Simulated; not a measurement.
# Al started in the widest void in zincblende BN, 65 atoms, charge +2

Wanted: path and barrier of the jump (PBEsol and HSE06).

All numbers are computed with an electronic-structure code (PAW, plane waves).

## Step 1: Starting point

65 atoms (32 B, 32 N, 1 Al); a = 7.212 Å, b = 7.212 Å, c = 7.212 Å, α = 90.00°, β = 90.00°, γ = 90.00°. All atoms were shaken off their sites by about 0.02 Å along each axis. Defect site 1: (0.375, 0.375, 0.375). Starting moments add up to 1 μB.

Steps to follow: (2) PBEsol relaxation at the single k point (¼, ¼, ¼), on 1 × NVIDIA GB200 with 8 threads of Arm Neoverse-V2; (3) HSE06 single point at the single k point (¼, ¼, ¼), on 1 × NVIDIA GB200 with 8 threads of Arm Neoverse-V2; (4) PBEsol band at the single k point (¼, ¼, ¼), on 1 × NVIDIA GB200 with 8 threads of Arm Neoverse-V2; (5) HSE06 single point at the single k point (¼, ¼, ¼), on 1 × NVIDIA GB200 with 8 threads of Arm Neoverse-V2.

## Step 2: Relaxation of the positions (PBEsol)

in.yaml

```yaml
crystal:
  lattice:
    - [7.211591, 0.000000, 0.000000]
    - [0.000000, 7.211591, 0.000000]
    - [0.000000, 0.000000, 7.211591]
  atoms:
    - { symbol: B, position: [0.003985, 0.003858, 0.004184] }
    - { symbol: B, position: [0.002464, 0.000127, 0.500238] }
    - { symbol: B, position: [0.001831, 0.502140, 0.000118] }
    - { symbol: B, position: [0.000471, 0.504354, 0.499114] }
    - { symbol: B, position: [0.505449, 0.001390, 0.996583] }
    - { symbol: B, position: [0.500179, 0.001669, 0.496922] }
    - { symbol: B, position: [0.499652, 0.500372, 0.001638] }
    - { symbol: B, position: [0.497936, 0.498237, 0.495360], spin: 0.091 }
    - { symbol: B, position: [0.253444, 0.245610, 0.000480] }
    - { symbol: B, position: [0.248861, 0.245349, 0.506296], spin: 0.091 }
    - { symbol: B, position: [0.253304, 0.747021, 0.998675] }
    - { symbol: B, position: [0.246154, 0.753053, 0.501532] }
    - { symbol: B, position: [0.746234, 0.250884, 0.000588] }
    - { symbol: B, position: [0.749673, 0.255321, 0.494304] }
    - { symbol: B, position: [0.755741, 0.746097, 0.000585] }
    - { symbol: B, position: [0.752832, 0.754460, 0.505202] }
    - { symbol: B, position: [0.250897, 0.005825, 0.247110] }
    - { symbol: B, position: [0.247816, 0.000103, 0.751454] }
    - { symbol: B, position: [0.247087, 0.498361, 0.246147], spin: 0.091 }
    - { symbol: B, position: [0.252245, 0.501447, 0.750316] }
    - { symbol: B, position: [0.749840, 0.001743, 0.247621] }
    - { symbol: B, position: [0.749191, 0.999786, 0.746627] }
    - { symbol: B, position: [0.745470, 0.497913, 0.246730] }
    - { symbol: B, position: [0.755040, 0.501029, 0.751915] }
    - { symbol: B, position: [0.006661, 0.249119, 0.250591] }
    - { symbol: B, position: [0.996503, 0.242231, 0.750661] }
    - { symbol: B, position: [0.000625, 0.751869, 0.247371] }
    - { symbol: B, position: [0.000480, 0.751301, 0.756458] }
    - { symbol: B, position: [0.497847, 0.248217, 0.250336], spin: 0.091 }
    - { symbol: B, position: [0.500142, 0.248148, 0.749067] }
    - { symbol: B, position: [0.499316, 0.754408, 0.252178] }
    - { symbol: B, position: [0.497613, 0.746932, 0.752220] }
    - { symbol: N, position: [0.127305, 0.128093, 0.123391] }
    - { symbol: N, position: [0.128287, 0.126696, 0.625961] }
    - { symbol: N, position: [0.124199, 0.624424, 0.127072] }
    - { symbol: N, position: [0.129948, 0.630273, 0.624374] }
    - { symbol: N, position: [0.620602, 0.124196, 0.122901] }
    - { symbol: N, position: [0.629612, 0.123032, 0.622193] }
    - { symbol: N, position: [0.624175, 0.629328, 0.126626] }
    - { symbol: N, position: [0.622561, 0.625835, 0.625806] }
    - { symbol: N, position: [0.375850, 0.373477, 0.123589], spin: 0.091 }
    - { symbol: N, position: [0.376831, 0.374519, 0.626073], spin: 0.091 }
    - { symbol: N, position: [0.377227, 0.874804, 0.127566] }
    - { symbol: N, position: [0.374627, 0.874984, 0.625153] }
    - { symbol: N, position: [0.875437, 0.376802, 0.125311] }
    - { symbol: N, position: [0.871940, 0.374416, 0.627652] }
    - { symbol: N, position: [0.870149, 0.877256, 0.119243] }
    - { symbol: N, position: [0.871284, 0.871300, 0.626195] }
    - { symbol: N, position: [0.375774, 0.126187, 0.375440], spin: 0.091 }
    - { symbol: N, position: [0.376155, 0.129344, 0.870961] }
    - { symbol: N, position: [0.373715, 0.623543, 0.374908], spin: 0.091 }
    - { symbol: N, position: [0.375966, 0.625389, 0.874896] }
    - { symbol: N, position: [0.877976, 0.122681, 0.376065] }
    - { symbol: N, position: [0.879442, 0.127146, 0.873577] }
    - { symbol: N, position: [0.872563, 0.627298, 0.374961] }
    - { symbol: N, position: [0.871390, 0.621494, 0.877097] }
    - { symbol: N, position: [0.125863, 0.376948, 0.379621], spin: 0.091 }
    - { symbol: N, position: [0.118348, 0.371933, 0.876130] }
    - { symbol: N, position: [0.125740, 0.871725, 0.372771] }
    - { symbol: N, position: [0.125670, 0.871233, 0.877039] }
    - { symbol: N, position: [0.622392, 0.375915, 0.374848], spin: 0.091 }
    - { symbol: N, position: [0.624511, 0.378119, 0.872641] }
    - { symbol: N, position: [0.625073, 0.875484, 0.376809] }
    - { symbol: N, position: [0.623570, 0.874492, 0.876497] }
    - { symbol: Al, position: [0.374014, 0.376665, 0.374137], spin: 0.091 }
  symmetry: { detect: false }
kpoints:
  mp_grid: { grid: [1, 1, 1], shift: [0.25, 0.25, 0.25] }
hamiltonian:
  xc: pbesol
total_charge: 2
magnetization:
  spin_polarized: true
scf:
  occupations: { method: fermi_dirac, width: 0.01 }
relax:
  f_tol: 0.03
  max_steps: 80
  escape_saddle: false
  adjacent_minimum: "off"
output:
  forces: true
  eigenvalues: true
  populations: true
  charged_corrections: { epsilon: 7.1 }
```

Launch:

```sh
> dft run in.yaml --threads 8 --pin off --max-ram 118750MiB --runs-dir r --events-out ev --progress --plain --backend cuda --devices 0, --max-vram 170GiB
```

The log of this run was not kept. Its report gave:

```
                           item             value
                    plane waves              7249
                       k points                 1
                          bands               195
                      electrons               257
SCF iterations of the last step                 5
               free energy (eV)       -17621.3493
        E at zero smearing (eV)       -17621.3493
              Fermi energy (eV)            15.056
             magnetisation (μB)             1.000
           largest force (eV/Å)  0.023 on atom 30
             monopole term (eV)             1.596
```

It took 8 s on 1 × NVIDIA GB200 with 8 threads of Arm Neoverse-V2, shared host; peak host memory 1.7 GiB.


The walk:

```
accepted step  energy change (eV)  largest force component (eV/Å)  SCF cycles
            1               0.000                          11.485          11
            2              -6.632                           7.487           6
            3              -9.645                           1.497           6
            4             -10.313                           1.665           7
            5             -10.928                           1.563           6
            6             -11.163                           1.224           5
            7             -11.167                           1.032           5
            8             -11.360                           0.520           5
            9             -11.413                           0.133           5
           10             -11.415                           0.131           6
           11             -11.418                           0.050           5
           12             -11.419                           0.017           5
```

Largest shifts, less the median shift:

```
atom  shift (Å)      dx      dy      dz
 B29      0.747   0.497  -0.466   0.305
 B19      0.306  -0.163   0.191  -0.175
Al65      0.301   0.093  -0.083  -0.274
 N41      0.287  -0.167   0.180  -0.148
  B8      0.233   0.097   0.118   0.176
 N35      0.171  -0.092   0.115  -0.087
 B14      0.130   0.056  -0.073   0.091
 B10      0.127  -0.081  -0.037   0.090
```

Neighbours of the placed atom Al65, before and after:

```
atom  before (Å)  after (Å)  own shift (Å)
 N41       1.807      1.716          0.287
 N61       1.791      1.832          0.113
 N49       1.806      1.837          0.097
 B19       1.568      1.838          0.306
 B29       1.566      1.869          0.746
 N51       1.780      1.924          0.038
 B10       1.619      1.925          0.130
 N57       1.790      1.926          0.058
```

Spacing of the frontier levels at the single k point (¼, ¼, ¼): 1.05 eV (14.531 to 15.581 eV).

Largest Löwdin moments: B29 +0.56, N63 +0.03, N53 +0.03, N37 +0.03, N47 +0.02.

## Step 3: HSE06 single point

in.yaml

```yaml
crystal:
  lattice:
    - [7.211591, 0.000000, 0.000000]
    - [0.000000, 7.211591, 0.000000]
    - [0.000000, 0.000000, 7.211591]
  atoms:
    - { symbol: B, position: [0.999017, 0.001308, 0.999435] }
    - { symbol: B, position: [0.999761, 0.997351, 0.500209] }
    - { symbol: B, position: [0.993276, 0.501712, 0.993985] }
    - { symbol: B, position: [0.997497, 0.503078, 0.501727] }
    - { symbol: B, position: [0.499317, 0.000019, 0.998740] }
    - { symbol: B, position: [0.505381, 0.993297, 0.507095] }
    - { symbol: B, position: [0.496188, 0.505754, 0.994565] }
    - { symbol: B, position: [0.510797, 0.514132, 0.519746], spin: 0.091 }
    - { symbol: B, position: [0.244484, 0.253513, 0.994508] }
    - { symbol: B, position: [0.237051, 0.239763, 0.518761], spin: 0.091 }
    - { symbol: B, position: [0.247910, 0.756659, 0.994185] }
    - { symbol: B, position: [0.247226, 0.752595, 0.501800] }
    - { symbol: B, position: [0.749987, 0.250618, 0.998630] }
    - { symbol: B, position: [0.756919, 0.244771, 0.506993] }
    - { symbol: B, position: [0.748543, 0.750913, 0.999680] }
    - { symbol: B, position: [0.752939, 0.750409, 0.500540] }
    - { symbol: B, position: [0.247965, 0.997346, 0.246714] }
    - { symbol: B, position: [0.250025, 0.999455, 0.752948] }
    - { symbol: B, position: [0.223954, 0.524368, 0.221955], spin: 0.091 }
    - { symbol: B, position: [0.245342, 0.504794, 0.750865] }
    - { symbol: B, position: [0.754988, 0.995019, 0.250728] }
    - { symbol: B, position: [0.750768, 0.999277, 0.753028] }
    - { symbol: B, position: [0.752651, 0.502022, 0.246770] }
    - { symbol: B, position: [0.750797, 0.499999, 0.753155] }
    - { symbol: B, position: [0.998398, 0.247559, 0.247219] }
    - { symbol: B, position: [0.995981, 0.251171, 0.752490] }
    - { symbol: B, position: [0.994482, 0.755515, 0.249125] }
    - { symbol: B, position: [0.998397, 0.751698, 0.749619] }
    - { symbol: B, position: [0.566247, 0.183158, 0.292673], spin: 0.091 }
    - { symbol: B, position: [0.502525, 0.247719, 0.754483] }
    - { symbol: B, position: [0.502275, 0.751588, 0.247627] }
    - { symbol: B, position: [0.498882, 0.754282, 0.752891] }
    - { symbol: N, position: [0.125819, 0.126865, 0.124654] }
    - { symbol: N, position: [0.120873, 0.122115, 0.630520] }
    - { symbol: N, position: [0.110899, 0.639892, 0.115079] }
    - { symbol: N, position: [0.123909, 0.626808, 0.624050] }
    - { symbol: N, position: [0.633483, 0.117332, 0.118237] }
    - { symbol: N, position: [0.626861, 0.123823, 0.630014] }
    - { symbol: N, position: [0.623764, 0.624899, 0.124833] }
    - { symbol: N, position: [0.629111, 0.630111, 0.630941] }
    - { symbol: N, position: [0.352168, 0.398059, 0.103044], spin: 0.091 }
    - { symbol: N, position: [0.375188, 0.376003, 0.626249], spin: 0.091 }
    - { symbol: N, position: [0.374945, 0.876174, 0.124500] }
    - { symbol: N, position: [0.375042, 0.874738, 0.627226] }
    - { symbol: N, position: [0.874511, 0.375854, 0.124306] }
    - { symbol: N, position: [0.876040, 0.375723, 0.626895] }
    - { symbol: N, position: [0.875100, 0.875643, 0.124751] }
    - { symbol: N, position: [0.875287, 0.875566, 0.625419] }
    - { symbol: N, position: [0.377036, 0.114427, 0.381981], spin: 0.091 }
    - { symbol: N, position: [0.374407, 0.127481, 0.876041] }
    - { symbol: N, position: [0.374104, 0.628650, 0.373611], spin: 0.091 }
    - { symbol: N, position: [0.373448, 0.630728, 0.870945] }
    - { symbol: N, position: [0.880415, 0.123697, 0.376540] }
    - { symbol: N, position: [0.874752, 0.126410, 0.875866] }
    - { symbol: N, position: [0.875075, 0.625530, 0.374872] }
    - { symbol: N, position: [0.872367, 0.626890, 0.873678] }
    - { symbol: N, position: [0.122077, 0.376733, 0.372568], spin: 0.091 }
    - { symbol: N, position: [0.119967, 0.377182, 0.870757] }
    - { symbol: N, position: [0.125216, 0.875626, 0.374912] }
    - { symbol: N, position: [0.123869, 0.878392, 0.873618] }
    - { symbol: N, position: [0.636162, 0.373686, 0.381870], spin: 0.091 }
    - { symbol: N, position: [0.623342, 0.376449, 0.876138] }
    - { symbol: N, position: [0.627082, 0.870345, 0.376827] }
    - { symbol: N, position: [0.624437, 0.875940, 0.876114] }
    - { symbol: Al, position: [0.386454, 0.364773, 0.336180], spin: 0.091 }
  symmetry: { detect: false }
kpoints:
  mp_grid: { grid: [1, 1, 1], shift: [0.25, 0.25, 0.25] }
hamiltonian:
  xc: hse06
total_charge: 2
magnetization:
  spin_polarized: true
scf:
  occupations: { method: fermi_dirac, width: 0.01 }
output:
  forces: true
  eigenvalues: true
  populations: true
  charged_corrections: { epsilon: 7.1 }
  eigenstates: { kpoints: [[0.25, 0.25, 0.25]], e_range: [-6.0, 6.0], localisation: true }
```

Launch:

```sh
> dft run in.yaml --threads 8 --pin off --max-ram 118750MiB --runs-dir r --events-out ev --progress --plain --backend cuda --devices 0, --max-vram 170GiB
```

From the report of the run (the log itself wasn't saved):

```
                   item             value
            plane waves              7249
               k points                 1
                  bands               195
              electrons               257
         SCF iterations                22
   outer exchange loops                 2
       free energy (eV)       -17910.1247
E at zero smearing (eV)       -17910.1247
      Fermi energy (eV)            15.213
     magnetisation (μB)             1.000
   largest force (eV/Å)  0.232 on atom 41
     monopole term (eV)             1.596
```

Run time: 8.3 s. Hardware: 1 × NVIDIA GB200 with 8 threads of Arm Neoverse-V2, shared host; peak host memory 2.2 GiB.

At the single k point (¼, ¼, ¼) the filled levels end at 13.973 eV and the empty ones begin at 16.452 eV, a spacing of 2.48 eV.

The states next to the gap (eigenstates.tsv), from the top filled level:

```
level (eV)  spin  filling  atoms sharing it  main element  its share  largest atom
      0.00    up     1.00               5.5             B       0.63    B29 (0.41)
      2.48  down     0.00               9.6             B       0.63    B29 (0.30)
```


Largest Löwdin moments: B29 +0.63, N63 +0.03, N53 +0.03, N37 +0.03, N47 +0.02, N38 +0.02.

## Step 4: Elastic band between the two sites

in.yaml, as its differences from that of step 3:

```diff
@@ -75,3 +75,3 @@
 hamiltonian:
-  xc: hse06
+  xc: pbesol
 total_charge: 2
@@ -81,7 +81,72 @@
   occupations: { method: fermi_dirac, width: 0.01 }
-output:
-  forces: true
-  eigenvalues: true
-  populations: true
-  charged_corrections: { epsilon: 7.1 }
-  eigenstates: { kpoints: [[0.25, 0.25, 0.25]], e_range: [-6.0, 6.0], localisation: true }
+neb:
+  images: 5
+  f_tol: 0.06
+  max_iterations: 90
+  relax_end_points: true
+  final_atoms:
+    - { symbol: B, position: [0.999017, 0.001308, 0.999435] }
+    - { symbol: B, position: [0.999761, 0.997351, 0.500209] }
+    - { symbol: B, position: [0.993276, 0.501712, 0.993985] }
+    - { symbol: B, position: [0.997497, 0.503078, 0.501727] }
+    - { symbol: B, position: [0.499317, 0.000019, 0.998740] }
+    - { symbol: B, position: [0.505381, 0.993297, 0.507095] }
+    - { symbol: B, position: [0.496188, 0.505754, 0.994565] }
+    - { symbol: B, position: [0.510797, 0.514132, 0.519746], spin: 0.091 }
+    - { symbol: B, position: [0.244484, 0.253513, 0.994508] }
+    - { symbol: B, position: [0.237051, 0.239763, 0.518761], spin: 0.091 }
+    - { symbol: B, position: [0.247910, 0.756659, 0.994185] }
+    - { symbol: B, position: [0.247226, 0.752595, 0.501800] }
+    - { symbol: B, position: [0.749987, 0.250618, 0.998630] }
+    - { symbol: B, position: [0.756919, 0.244771, 0.506993] }
+    - { symbol: B, position: [0.748543, 0.750913, 0.999680] }
+    - { symbol: B, position: [0.752939, 0.750409, 0.500540] }
+    - { symbol: B, position: [0.247965, 0.997346, 0.246714] }
+    - { symbol: B, position: [0.250025, 0.999455, 0.752948] }
+    - { symbol: B, position: [0.223954, 0.524368, 0.221955], spin: 0.091 }
+    - { symbol: B, position: [0.245342, 0.504794, 0.750865] }
+    - { symbol: B, position: [0.754988, 0.995019, 0.250728] }
+    - { symbol: B, position: [0.750768, 0.999277, 0.753028] }
+    - { symbol: B, position: [0.752651, 0.502022, 0.246770] }
+    - { symbol: B, position: [0.750797, 0.499999, 0.753155] }
+    - { symbol: B, position: [0.998398, 0.247559, 0.247219] }
+    - { symbol: B, position: [0.995981, 0.251171, 0.752490] }
+    - { symbol: B, position: [0.994482, 0.755515, 0.249125] }
+    - { symbol: B, position: [0.998397, 0.751698, 0.749619] }
+    - { symbol: B, position: [0.566247, 0.183158, 0.292673], spin: 0.091 }
+    - { symbol: B, position: [0.502525, 0.247719, 0.754483] }
+    - { symbol: B, position: [0.502275, 0.751588, 0.247627] }
+    - { symbol: B, position: [0.498882, 0.754282, 0.752891] }
+    - { symbol: N, position: [0.125819, 0.126865, 0.124654] }
+    - { symbol: N, position: [0.120873, 0.122115, 0.630520] }
+    - { symbol: N, position: [0.110899, 0.639892, 0.115079] }
+    - { symbol: N, position: [0.123909, 0.626808, 0.624050] }
+    - { symbol: N, position: [0.633483, 0.117332, 0.118237] }
+    - { symbol: N, position: [0.626861, 0.123823, 0.630014] }
+    - { symbol: N, position: [0.623764, 0.624899, 0.124833] }
+    - { symbol: N, position: [0.629111, 0.630111, 0.630941] }
+    - { symbol: N, position: [0.352168, 0.398059, 0.103044], spin: 0.091 }
+    - { symbol: N, position: [0.375188, 0.376003, 0.626249], spin: 0.091 }
+    - { symbol: N, position: [0.374945, 0.876174, 0.124500] }
+    - { symbol: N, position: [0.375042, 0.874738, 0.627226] }
+    - { symbol: N, position: [0.874511, 0.375854, 0.124306] }
+    - { symbol: N, position: [0.876040, 0.375723, 0.626895] }
+    - { symbol: N, position: [0.875100, 0.875643, 0.124751] }
+    - { symbol: N, position: [0.875287, 0.875566, 0.625419] }
+    - { symbol: N, position: [0.377036, 0.114427, 0.381981], spin: 0.091 }
+    - { symbol: N, position: [0.374407, 0.127481, 0.876041] }
+    - { symbol: N, position: [0.374104, 0.628650, 0.373611], spin: 0.091 }
+    - { symbol: N, position: [0.373448, 0.630728, 0.870945] }
+    - { symbol: N, position: [0.880415, 0.123697, 0.376540] }
+    - { symbol: N, position: [0.874752, 0.126410, 0.875866] }
+    - { symbol: N, position: [0.875075, 0.625530, 0.374872] }
+    - { symbol: N, position: [0.872367, 0.626890, 0.873678] }
+    - { symbol: N, position: [0.122077, 0.376733, 0.372568], spin: 0.091 }
+    - { symbol: N, position: [0.119967, 0.377182, 0.870757] }
+    - { symbol: N, position: [0.125216, 0.875626, 0.374912] }
+    - { symbol: N, position: [0.123869, 0.878392, 0.873618] }
+    - { symbol: N, position: [0.636162, 0.373686, 0.381870], spin: 0.091 }
+    - { symbol: N, position: [0.623342, 0.376449, 0.876138] }
+    - { symbol: N, position: [0.627082, 0.870345, 0.376827] }
+    - { symbol: N, position: [0.624437, 0.875940, 0.876114] }
+    - { symbol: Al, position: [0.261454, 0.489773, 0.461180], spin: 0.091 }
```

Launch:

```sh
> dft run in.yaml --threads 8 --pin off --max-ram 118750MiB --runs-dir r --events-out ev --progress --plain --backend cuda --devices 0, --max-vram 170GiB
```

From the report of the run (the log itself wasn't saved):

```
                           item             value
                    plane waves              7249
                       k points                 1
                          bands               195
                      electrons               257
SCF iterations of the last step                 5
               free energy (eV)       -17620.5028
        E at zero smearing (eV)       -17620.5028
              Fermi energy (eV)            14.931
             magnetisation (μB)             1.000
           largest force (eV/Å)  0.034 on atom 10
```

Run time: 42 s. Hardware: 1 × NVIDIA GB200 with 8 threads of Arm Neoverse-V2, shared host; peak host memory 2.1 GiB.

Images of the final band:

```
image  path (Å)  energy (eV)  Al65: x      y  z (Å)
    0      0.00        0.000    2.787  2.631  2.424
    1      0.53        0.314    2.606  2.637  2.475
    2      1.05        0.127    2.459  2.737  2.567
    3      1.58        0.230    2.361  2.901  2.779
    4      2.11        0.847    2.111  3.166  3.061
    5      2.51        0.438    1.909  3.389  3.256
    6      2.91        0.142    1.760  3.564  3.351
```

At the highest image the nearest atoms to Al65 are N57 at 1.66 Å, N51 at 1.72 Å, N42 at 1.74 Å, B19 at 1.87 Å, B10 at 1.92 Å.

The barrier read from these images is 0.85 eV, at the single k point (¼, ¼, ¼) in a cell of 65 atoms; the order of the top was left open.

(Continued in part 2 of 2.)
